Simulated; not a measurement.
**Molecular dynamics of Ba$_{8}$Na$_{3}$Os$_{4}$O$_{24}$, charge -1**

input.yaml

```yaml
crystal:
  lattice:
    - [8.36987, 0.0, 0.0]
    - [0.0, 8.36987, 0.0]
    - [0.0, 0.0, 8.36987]
  atoms:
    - { symbol: Na, position: [0.5, 0.5, 0.5] }
    - { symbol: Ba, position: [0.25, 0.25, 0.25] }
    - { symbol: Ba, position: [0.75, 0.75, 0.75] }
    - { symbol: Os, position: [0.0, 0.0, 0.0] }
    - { symbol: O, position: [0.2256, 0.5, 0.5] }
    - { symbol: O, position: [0.5, 0.2256, 0.5] }
    - { symbol: O, position: [0.7744, 0.5, 0.5] }
    - { symbol: O, position: [0.5, 0.7744, 0.5] }
    - { symbol: O, position: [0.5, 0.5, 0.2256] }
    - { symbol: O, position: [0.5, 0.5, 0.7744] }
    - { symbol: Na, position: [0.0, 0.0, 0.5] }
    - { symbol: Ba, position: [0.75, 0.75, 0.25] }
    - { symbol: Ba, position: [0.25, 0.25, 0.75] }
    - { symbol: Os, position: [0.5, 0.5, 0.0] }
    - { symbol: O, position: [0.7256, 0.0, 0.5] }
    - { symbol: O, position: [0.0, 0.7256, 0.5] }
    - { symbol: O, position: [0.2744, 0.0, 0.5] }
    - { symbol: O, position: [0.0, 0.2744, 0.5] }
    - { symbol: O, position: [0.0, 0.0, 0.2256] }
    - { symbol: O, position: [0.0, 0.0, 0.7744] }
    - { symbol: Na, position: [0.0, 0.5, 0.0] }
    - { symbol: Ba, position: [0.75, 0.25, 0.75] }
    - { symbol: Ba, position: [0.25, 0.75, 0.25] }
    - { symbol: Os, position: [0.5, 0.0, 0.5] }
    - { symbol: O, position: [0.7256, 0.5, 0.0] }
    - { symbol: O, position: [0.0, 0.2256, 0.0] }
    - { symbol: O, position: [0.2744, 0.5, 0.0] }
    - { symbol: O, position: [0.0, 0.7744, 0.0] }
    - { symbol: O, position: [0.0, 0.5, 0.7256] }
    - { symbol: O, position: [0.0, 0.5, 0.2744] }
    - { symbol: Ba, position: [0.25, 0.75, 0.75] }
    - { symbol: Ba, position: [0.75, 0.25, 0.25] }
    - { symbol: Os, position: [0.0, 0.5, 0.5] }
    - { symbol: O, position: [0.2256, 0.0, 0.0] }
    - { symbol: O, position: [0.5, 0.7256, 0.0] }
    - { symbol: O, position: [0.7744, 0.0, 0.0] }
    - { symbol: O, position: [0.5, 0.2744, 0.0] }
    - { symbol: O, position: [0.5, 0.0, 0.7256] }
    - { symbol: O, position: [0.5, 0.0, 0.2744] }
total_charge: -1
basis:
  ecutwfc: 420.0
kpoints:
  mp_grid: { grid: [1, 1, 1] }
hamiltonian:
  xc: pbe
scf:
  occupations: { method: fermi_dirac, width: 0.05 }
  lower_state_search: "off"
md:
  timestep: 1
  n_steps: 220
  ensemble: nvt_nose_hoover
  temperature: 1500.0
  initial_velocities: maxwell_boltzmann
  seed: 523569
  nose_hoover: { tau: 50.0, chain_length: 3 }
```

Launched with:

```bash
$ dft run input.yaml --threads 2 --pin off --max-ram 5120MiB --backend cpu --events-out ev --progress --plain --runs-dir out
```

It starts from an unrelaxed structure (largest force component 0.63 eV/Å).

Output, in part (step lines):

```
md step     0: t =     0.00 fs  T =  1500.0 K  F+E_penalty+E_count = -111220.95104672 eV  E_kin = 7.367820 eV  conserved = -111213.58322678 eV  (12 SCF iters)
md step     1: t =     1.00 fs  T =  1487.4 K  F+E_penalty+E_count = -111220.88908029 eV  E_kin = 7.305759 eV  conserved = -111213.58332716 eV  (12 SCF iters)
md step     2: t =     2.00 fs  T =  1456.9 K  F+E_penalty+E_count = -111220.73938648 eV  E_kin = 7.156303 eV  conserved = -111213.58315305 eV  (12 SCF iters)
md step     3: t =     3.00 fs  T =  1409.6 K  F+E_penalty+E_count = -111220.50611196 eV  E_kin = 6.923749 eV  conserved = -111213.58266228 eV  (12 SCF iters)
md step     4: t =     4.00 fs  T =  1347.2 K  F+E_penalty+E_count = -111220.19849581 eV  E_kin = 6.617526 eV  conserved = -111213.58182344 eV  (12 SCF iters)
md step     5: t =     5.00 fs  T =  1272.9 K  F+E_penalty+E_count = -111219.83124892 eV  E_kin = 6.252524 eV  conserved = -111213.58063333 eV  (6 SCF iters)
md step     6: t =     6.00 fs  T =  1190.8 K  F+E_penalty+E_count = -111219.42446056 eV  E_kin = 5.848955 eV  conserved = -111213.57914147 eV  (5 SCF iters)
md step     7: t =     7.00 fs  T =  1105.8 K  F+E_penalty+E_count = -111219.00269423 eV  E_kin = 5.431405 eV  conserved = -111213.57746886 eV  (4 SCF iters)
[... lines left out ...]
```

The steps, from the saved trajectory:

```csv
time (fs),T (K),potential energy less start (eV),conserved less start (meV/atom)
0.0,1500,0.000,0.00
7.0,1106,1.948,0.15
14.0,801,3.494,0.21
21.0,943,2.919,0.11
28.0,958,3.060,0.11
35.0,761,4.284,0.18
42.0,799,4.351,0.21
49.0,1144,3.000,0.07
56.0,1050,3.793,0.16
63.0,818,5.154,0.26
70.0,952,4.693,0.19
77.0,1136,4.029,0.11
84.0,969,5.099,0.22
91.0,900,5.665,0.20
98.0,893,5.955,0.20
105.0,832,6.525,0.25
112.0,901,6.480,0.24
119.0,1107,5.813,0.23
126.0,1398,4.785,0.19
133.0,1515,4.625,0.19
140.0,1366,5.705,0.29
147.0,1406,5.807,0.26
154.0,1534,5.488,0.24
161.0,1526,5.823,0.24
168.0,1379,6.802,0.25
175.0,1236,7.745,0.31
182.0,1441,7.001,0.26
189.0,1702,6.036,0.22
196.0,1717,6.255,0.31
203.0,1809,6.033,0.27
210.0,1774,6.364,0.22
217.0,1420,8.202,0.35
```

The run went to its last step. The conserved energy stayed within 0.37 meV per atom of its start (net change 0.37 meV per atom), so the integration is sound. A run of 0.22 ps of so small a system gives no equilibrium averages. Limits of this set-up: coarse k mesh, charged cell in a uniform background, uncorrected.

Mean squared displacements from the first frame to the last, about the centre of mass: Na 0.08 Å², Ba 0.18 Å², Os 0.03 Å², O 0.22 Å².

Last frame:

```xyz
39
Lattice="8.3699 0.0000 0.0000 0.0000 8.3699 0.0000 0.0000 0.0000 8.3699" Properties=species:S:1:pos:R:3
Na 4.398 4.130 4.137
Ba 2.105 1.708 2.130
Ba 5.921 6.541 6.642
Os 0.123 -0.040 0.058
O 1.907 4.497 4.034
O 3.905 1.796 4.518
O 6.611 3.999 3.622
O 4.511 6.584 3.616
O 3.670 3.681 1.786
O 4.655 4.551 6.722
Na -0.364 0.126 4.054
Ba 6.345 6.569 2.213
Ba 2.358 1.749 6.293
Os 4.100 4.254 0.092
O 5.974 0.073 4.268
O -0.226 6.372 4.478
O 2.188 -0.163 4.177
O 0.380 2.403 4.624
O -0.068 0.090 1.972
O 0.045 -0.268 6.647
Na -0.024 4.373 0.036
Ba 6.373 2.209 6.385
Ba 2.440 6.524 1.981
Os 4.067 -0.106 4.311
O 6.146 3.694 0.270
O -0.046 1.865 0.369
O 2.454 4.687 -0.441
O 0.319 6.556 0.156
O -0.341 4.379 5.844
O 0.280 4.145 2.353
Ba 1.822 6.246 5.906
Ba 6.053 1.895 1.689
Os 0.114 4.225 4.053
O 1.937 -0.074 -0.152
O 4.556 6.011 0.643
O 6.470 -0.157 0.052
O 4.105 2.233 -0.440
O 3.950 -0.087 6.003
O 3.966 0.476 2.380
```

The run took 12 min on 2 threads of Arm Neoverse V2, with other jobs on the host, peak memory 0.78 GiB.
